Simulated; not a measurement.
**KBr: a closer look at a trial structure**

This session takes a relaxed cell of KBr and sets out to see how the gap depends on the functional.

Computed with an electronic-structure code (DFT PBE, scalar-relativistic, plane waves, PAW, unless a step names another level, unless a step's input says otherwise).

### 1 Starting point

The structure is tetragonal, space group P4/mmm (No. 123). Conventional cell: a = 4.569 Å, b = 4.569 Å, c = 26.307 Å, α = 90.00°, β = 90.00°, γ = 90.00°. Around K (site symmetry 4/mmm) lie 4 Br at 3.23 Å. Around Br (site symmetry 4/mmm) lie 4 K at 3.23 Å.

As a file:

```cif
data_structure
_symmetry_space_group_name_H-M 'P4/mmm'
_symmetry_Int_Tables_number 123
_cell_length_a 4.5690
_cell_length_b 4.5690
_cell_length_c 26.3069
_cell_angle_alpha 90.000
_cell_angle_beta 90.000
_cell_angle_gamma 90.000
_cell_volume 549.17
loop_
_atom_site_label
_atom_site_type_symbol
_atom_site_symmetry_multiplicity
_atom_site_Wyckoff_symbol
_atom_site_fract_x
_atom_site_fract_y
_atom_site_fract_z
_atom_site_occupancy
K1 K 1 c 0.50000 0.50000 0.00000 1
Br1 Br 1 a 0.00000 0.00000 0.00000 1
```

The cell was relaxed beforehand at this level, from a generated guess; it is a trial structure. At a tolerance of 0.02 Å it has layer group p4/mmm (No. 61); it has 10.44 Å²/atom, an uncorrected energy of -1.63 eV/atom over the elements and, on its mesh, gap 4.37 eV.

It is a sheet, periodic along a and b, with vacuum along c; volumes and pressures of the box carry no meaning, and space groups named for it are those of the box.

### 2 The same geometry with r2SCAN

File input.yaml:

```yaml
crystal:
  lattice:
    - [4.5689511518, 0.0, 0.0]
    - [0.0, 4.5689511518, 0.0]
    - [0.0, 0.0, 26.3069184]
  atoms:
    - { symbol: K, position: [0.5, 0.5, 0.3040775774] }
    - { symbol: Br, position: [0.0, 0.0, 0.304127449] }
  periodic: [true, true, false]
basis:
  ecutwfc: 500
kpoints:
  mp_grid: { grid: [6, 6, 1] }
  band_path:
    path: [[0.0, 0.0, 0.0], [0.0, 0.5, 0.0], [0.5, 0.5, 0.0], [0.0, 0.0, 0.0]]
    npoints: 14
hamiltonian:
  xc: r2scan
scf:
  occupations: { method: gaussian, width: 0.02 }
  n_extra_bands: 6
output:
  forces: true
  stress: true
  eigenvalues: true
  populations: true
  dos: { projected: true, de: 0.02, nscf_kmesh: { grid: [9, 9, 1] } }
  bader: true
  write_density: true
  write_potential: true
  elf: true
  volumetric_format: npy
```

Launch:

```bash
> dft run input.yaml --threads 1 --pin off --max-ram 2048MiB --backend cpu --events-out ev --progress --plain --runs-dir out
```

What it wrote:

```text
Warning: RAYON_NUM_THREADS=1 ignored (pool sized by the plan → 1); use --threads N
scf.n_extra_bands = 6 over 8 filled bands (N_el = 16.0): the run solves 14 bands
Engine: dft, x86_64-unknown-linux-gnu
Pseudopotentials: kind: paw
Pseudopotential: K, paw, valence charge 9, recommended cutoff 500 eV (meta_gga), K.paw
Pseudopotential: Br, paw, valence charge 7, recommended cutoff 500 eV (meta_gga), Br.paw
Functional definition: r2SCAN
  parameter k0 = 0.174
  parameter k1 = 0.065
  parameter a1 = 4.9479
  exchange = r2scan_x(k0 = k0, k1 = k1, a1 = a1)
  correlation = r2scan_c
Crystal: 2 atoms, lattice volume = 549.165 Å³
Basis set: ecut = 500 eV, 14043 PW (Γ), exchange–correlation on 144×144×768 points (64 copies of the dense FFT grid, shifted against one another)
Bands: 14, of which v1, the nominal top of the filled ones, is band 8 counted from 1 (7 counted from 0)
Symmetry: 8 space group operations
Space group: P4mm (ITA 99), of the structure as read, at distance tolerance 8.2e-5 Å
k-points: 10 of 36
Non-local potential: K, projectors of the file, l = 0: 3, l = 1: 2, l = 2: 2
Non-local potential: Br, projectors of the file, l = 0: 2, l = 1: 2, l = 2: 2
PAW form: soft (Blöchl's): semilocal exchange-correlation on the pseudo side does not see the compensation charge
PAW frozen core: K, regenerated for the run's functional (the file was generated under x = pbe(κ = 0.804, μ = 0.2195149727645171), c = pbe(β = 0.06672455060314922))
PAW frozen core: Br, regenerated for the run's functional (the file was generated under x = pbe(κ = 0.804, μ = 0.2195149727645171), c = pbe(β = 0.06672455060314922))
PAW one-centre angular grid: K, 302 points (default); XC on 160 Gauss nodes
PAW one-centre angular grid: Br, 302 points (default); XC on 160 Gauss nodes
Initial density: superposition of atomic densities (neutral atoms: chi_scale 0, normalization atom), corrected by the library's trained network
Initial wavefunctions: pseudopotential atomic-orbital guess
Functional: x = r2scan, c = r2scan; τ floored in thin density (d = 2e-4 eV/Å³)
SCF iter   1: F=—  HF=-4338.932643 eV  |F-HF|=—  |Δ(HF+E_count)|=         —  Δρ=9.10e-4  dr2=4.13e-3  dr2_τ=2.49e-3  ethr=1.77e-3  ⟨swp⟩=12.7  Hψ=1353  notcnv=0
preconditioner: auto → Resta (q_TF=auto, 1.513 Å⁻¹)  ε∞=1.2  [insulator: Δε(μ)=5.308 eV  Ē_g=14.667 eV  σ=0.020 eV  W_gap=1.00  n_scr=32 (ndim 8)  ℏωp=5.9 eV  f_vac=0.825  D(μ)=0.00/eV (n_scr^D=0)  ε∞_Penn≈1.2  vacuum switching on, ρ_ref=1.6e-2 e/Å³]
SCF iter   2: F=—  HF=-4338.939200 eV  |F-HF|=—  |Δ(HF+E_count)|=   6.56e-3  Δρ=4.09e-4  dr2=4.33e-4  dr2_τ=4.79e-5  ethr=2.58e-5  ⟨swp⟩=4.8  Hψ=439  notcnv=0  defer=17
SCF iter   3: F=—  HF=-4338.939958 eV  |F-HF|=—  |Δ(HF+E_count)|=   7.58e-4  Δρ=1.14e-4  dr2=4.49e-5  dr2_τ=4.13e-6  ethr=2.71e-6  ⟨swp⟩=3.9  Hψ=272  notcnv=0  defer=17
SCF iter   4: F=—  HF=-4338.940115 eV  |F-HF|=—  |Δ(HF+E_count)|=   1.57e-4  Δρ=1.03e-5  dr2=4.07e-7  dr2_τ=3.03e-7  ethr=2.81e-7  ⟨swp⟩=3.8  Hψ=277  notcnv=0  defer=17
iter 5 did not close the SCF: its close was put off for the readings that it lacked (scf_convergence_deferred on its scf_iter line)
SCF iter   5: F=-4338.940117 eV  HF=-4338.940117 eV  |F-HF|=1.24e-7  |Δ(HF+E_count)|=   1.99e-6  Δρ=2.79e-6  dr2=2.49e-8  dr2_τ=4.14e-9  ethr=2.54e-9  ⟨swp⟩=2.5  Hψ=215  notcnv=0  defer=17
SCF iter   6: F=-4338.940117 eV  HF=-4338.940117 eV  |F-HF|=5.57e-10  |Δ(HF+E_count)|=   1.43e-7  Δρ=3.58e-7  dr2=1.92e-9  dr2_τ=5.17e-11  ethr=1.56e-10  ⟨swp⟩=19.4  Hψ=1408  notcnv=0
SCF 1 converged in 6 iterations: F = -4338.940117 eV  dr2 = 1.92e-9
NSCF: frozen V_eff on 43 k-points
NSCF: frozen V_eff on 15 k-points
WARN: The output density's exchange-correlation potential varies sharply where the density is thin. Do not read a vacuum level from v_tot or v_xc, or from such a field of the output density. On a cell that repeats whose density bears no net charge and no dipole along the vacuum's axis use v_es (v_loc + v_h of the components); under efield.dipole_correction with no amplitude use v_es + v_field, which holds any external_charges[].barrier, or the levels of the report's work_function block, which leave it out; under a non-zero efield.amplitude the vacuum is tilted and has no level; on a cell that repeats and bears such a dipole with no correction it is tilted too, and efield.dipole_correction with no amplitude gives each side of its ramp a level where efield: is served; in a cell that repeats whose density bears a net charge (total_charge, or a fill off its count) it is curved and has none; of a slab under crystal.periodic whose density bears no net charge use v_es, which has a level on each side, short of where the two are joined; of another it falls or rises all the way out and has none; of a slab beside external_charges read slab_vacuum_level instead, which it has where they leave it neutral. The grid or the basis barely resolves most such structure, and the values can differ between equally converged runs; as a rule a tighter scf.convergence.dr2_threshold does not remove it. Where the density itself ripples (under the LDA too) a higher basis.ecutwfc lessens it. The files hold the spikes' plane waves up to the density's cutoff. Files: v_tot_of_output_density and the like, and their columns of v_z.tsv (output.write_potential); v_xc_of_output_density and the like, and their columns of v_comp_z.tsv (output.write_potential_components). Measured: with its Gaussian average of σ = 0.25 Å subtracted twice, the exchange-correlation potential is over 0.1 eV at 2 of the grid points where the equally averaged density (valence and model cores) is under 1e-3 e/Å³, and 0.126 eV at the most among them, at an averaged density of 3.0e-9 e/Å³. See output.write_potential in the manual, Limitations
SCF converged after 6 iterations
Free energy (F): -4338.940117 eV
Harris-Foulkes:  -4338.940117 eV  (|F-HF|=5.57e-10)
Internal energy: -4338.940117 eV  (E = F + TS)
E sigma→0 (E₀):  -4338.940117 eV
Fermi energy:    -3.594978 eV
--- Per-component energies (eV) ---
  E_band       = -256.739765
  E_kinetic    = 388.457300
  E_local      = -7382.546799  (includes V_loc(G=0)·N_el)
  E_nonlocal   = 82.320770
  E_hartree    = 3487.733594
  E_xc         = -385.361124
  E_vxc        = -302.370884  (∫ρ·V_xc dr)
  E_paw        = -3057.962032  (= ΣΔE_a)
  E_vpaw       = -35.671088  (= ΣTr[D̂ρ^β])
  E_aug_tail   = -0.000002  (compensation charges beyond the density's cutoff)
  E_vtau       = 17.604338  (kinetic-family band-sum trace: ∫τ·v_τ [+ j·A + Jᵃ·Aᵃ] dr)
  E_ewald      = 2528.772555
  E_core_change = -0.354379  (= ΣΔE_core)
  E_smearing   = -0.000000  (= −TS)
  E_closure    = -0.000000  (closes the sum)
  Σ components = -4338.940117   (vs F -4338.940117, Δ=0.00e0)
--- Forces (eV/Å), atoms counted from 1 ---
  atom   1  K      0.00000000     0.00000000     0.00084205
  atom   2  Br    -0.00000000     0.00000000    -0.00081845
  max |Σ_I F_I| component: 2.36e-5 eV/Å
--- 2D stress c σ (N/m, compression-positive) ---
       -0.162438       0.000000       0.000000
        0.000000      -0.162438       0.000000
        0.000000       0.000000       0.000000
  P = ½ c Tr σ = -0.1624 N/m
--- Band table (eV; the first three rows and the last of 10) ---
  k-point 0: bands = ["-35.5109", "-18.6862", "-18.3273", "-18.1759", "-18.1759", "-6.4215", "-6.1901", "-6.1901", "-1.0000 (-1.0000°)", "-0.0151 (-0.0465°)", "0.3338", "0.6712", "0.8149", "1.1588"]
  k-point 1: bands = ["-35.5102", "-18.7998", "-18.3258", "-18.1721", "-18.0479", "-6.4443", "-6.4036", "-6.2466", "-0.6966 (-0.6966°)", "0.1561 (0.1322°)", "0.5527", "0.8436", "1.1786", "1.4453"]
  k-point 2: bands = ["-35.5090", "-18.9535", "-18.3230", "-18.1644", "-17.8648", "-6.8829", "-6.3672", "-6.3559", "0.0351 (0.0349°)", "0.6243 (0.6169°)", "1.1768", "1.3382", "1.7914", "2.1590"]
  k-point 9: bands = ["-35.5062", "-18.6208", "-18.3171", "-18.2296", "-18.2296", "-6.6703", "-6.6703", "-6.2019", "1.3443", "1.3443", "1.6527 (1.6527°)", "3.1033", "3.1253", "3.2486"]
  ° read free of the cell's end (the report's vacuum.weakly_bound_levels)
--- Löwdin populations: 2 sites ---
  site symbol       q [e]
     0      K      8.1970
     1     Br      7.7516
  spilling = 0.003213 (of n_electrons = 16.000000)
--- Bader charges: 2 sites ---
  site symbol  charge [e]  shift [e]
     0      K      0.8677     0.0000
     1     Br     -0.8677     0.0000
  estimated error of the sums over rays = 5.2e-4 e
```

Wall time 76 s (1 thread of Intel Xeon at 2.60GHz (Ice Lake), shared host); peak memory 1.5 GiB.

Per atom:

```tsv
atom	Löwdin electrons	Bader charge (e)	Bader volume (Å³)
K1	8.20	+0.87	22.6
Br2	7.75	-0.87	49.1
```

From bands.tsv, the levels nearest the gap at the path's corners, in eV from the valence-band top:

```tsv
point	band 6	band 7	band 8	band 9	band 10	band 11	band 12
Γ	-0.23	0.00	0.00	5.19	6.18	6.52	6.86
X	-0.89	-0.22	-0.16	7.22	7.23	7.25	7.92
M	-0.48	-0.48	-0.01	7.53	7.53	7.84	9.29
Γ	-0.23	0.00	0.00	5.19	6.18	6.52	6.86
```

Highest filled and lowest empty level along the path:

```
distance (1/Å)  highest filled (eV)  lowest empty (eV)
          0.00                 0.00               5.19
          0.20                -0.04               5.42
          0.39                -0.14               5.98
          0.59                -0.16               6.78
          0.79                -0.15               7.24
          0.98                -0.10               7.36
          1.18                -0.04               7.49
          1.38                -0.01               7.53
          1.65                -0.07               7.23
          1.93                -0.16               6.06
          2.21                -0.03               5.31
```

Counts of states by energy window (eV from the valence-band top), total and by projection:

```csv
from,to,total,K 4s,Br 4p
-7,-6,0.00,0.00,0.00
-6,-5,0.00,0.00,0.00
-5,-4,0.00,0.00,0.00
-4,-3,0.00,0.00,0.00
-3,-2,0.00,0.00,0.00
-2,-1,0.00,0.00,0.00
-1,0,5.88,0.10,5.70
0,1,0.12,0.00,0.12
1,2,0.00,0.00,0.00
2,3,0.00,0.00,0.00
3,4,0.00,0.00,0.00
4,5,0.00,0.00,0.00
5,6,0.51,0.37,0.01
6,7,2.35,0.62,0.04
```

The solved bands begin to run out at 7.3 eV, so nothing above is shown.

Below -7 eV lie 10 or so more states.

Density in a lattice plane of the grid's cell (edges 4.57 and 4.57 Å, at 0.304 of the third edge), which holds K and Br.

Values in e/Å³, 12 rows by 12 columns:
```
0.76 1.11 0.89 0.33 0.10 0.03 0.02 0.03 0.10 0.33 0.89 1.11
1.04 0.89 0.49 0.19 0.08 0.04 0.04 0.04 0.08 0.19 0.49 0.89
0.40 0.33 0.19 0.10 0.09 0.16 0.21 0.16 0.09 0.10 0.19 0.33
0.12 0.10 0.08 0.09 0.32 0.95 1.38 0.95 0.32 0.09 0.08 0.10
0.04 0.03 0.04 0.16 0.95 2.81 3.68 2.81 0.95 0.16 0.04 0.03
0.02 0.02 0.04 0.21 1.38 3.68 4.12 3.68 1.38 0.21 0.04 0.02
0.04 0.03 0.04 0.16 0.95 2.81 3.68 2.81 0.95 0.16 0.04 0.03
0.12 0.10 0.08 0.09 0.32 0.95 1.38 0.95 0.32 0.09 0.08 0.10
0.40 0.33 0.19 0.10 0.09 0.16 0.21 0.16 0.09 0.10 0.19 0.33
1.04 0.89 0.49 0.19 0.08 0.04 0.04 0.04 0.08 0.19 0.49 0.89
0.76 1.11 0.89 0.33 0.10 0.03 0.02 0.03 0.10 0.33 0.89 1.11
0.08 0.76 1.04 0.40 0.12 0.04 0.02 0.04 0.12 0.40 1.04 0.76
```
Columns run along the first of these edges and rows up along the second, over one cell in 12 and 12 even steps from the bottom left corner. Atoms in the plane (fractional): K at (0.50, 0.50), Br at (0.00, 0.00).

ELF in the same plane.

Values, 12 rows by 12 columns:
```
0.13 0.52 0.87 0.81 0.54 0.09 0.01 0.09 0.54 0.81 0.87 0.52
0.84 0.87 0.85 0.66 0.16 0.03 0.02 0.03 0.16 0.66 0.85 0.87
0.84 0.81 0.66 0.17 0.05 0.29 0.47 0.29 0.05 0.17 0.66 0.81
0.64 0.54 0.16 0.05 0.48 0.81 0.86 0.81 0.48 0.05 0.16 0.54
0.17 0.09 0.03 0.29 0.81 0.86 0.80 0.86 0.81 0.29 0.03 0.09
0.02 0.01 0.02 0.47 0.86 0.80 0.58 0.80 0.86 0.47 0.02 0.01
0.17 0.09 0.03 0.29 0.81 0.86 0.80 0.86 0.81 0.29 0.03 0.09
0.64 0.54 0.16 0.05 0.48 0.81 0.86 0.81 0.48 0.05 0.16 0.54
0.84 0.81 0.66 0.17 0.05 0.29 0.47 0.29 0.05 0.17 0.66 0.81
0.84 0.87 0.85 0.66 0.16 0.03 0.02 0.03 0.16 0.66 0.85 0.87
0.13 0.52 0.87 0.81 0.54 0.09 0.01 0.09 0.54 0.81 0.87 0.52
0.02 0.13 0.84 0.84 0.64 0.17 0.02 0.17 0.64 0.84 0.84 0.13
```
Columns run along the first of these edges and rows up along the second, over one cell in 12 and 12 even steps from the bottom left corner. Atoms in the plane (fractional): K at (0.50, 0.50), Br at (0.00, 0.00).

Both are smooth fields of the valence electrons: close to the nuclei they are not physical.

Outside the cores ELF peaks at 0.89 in the shell around Br, 0.9 Å from Br.

(Part 1 of 2 ends here.)
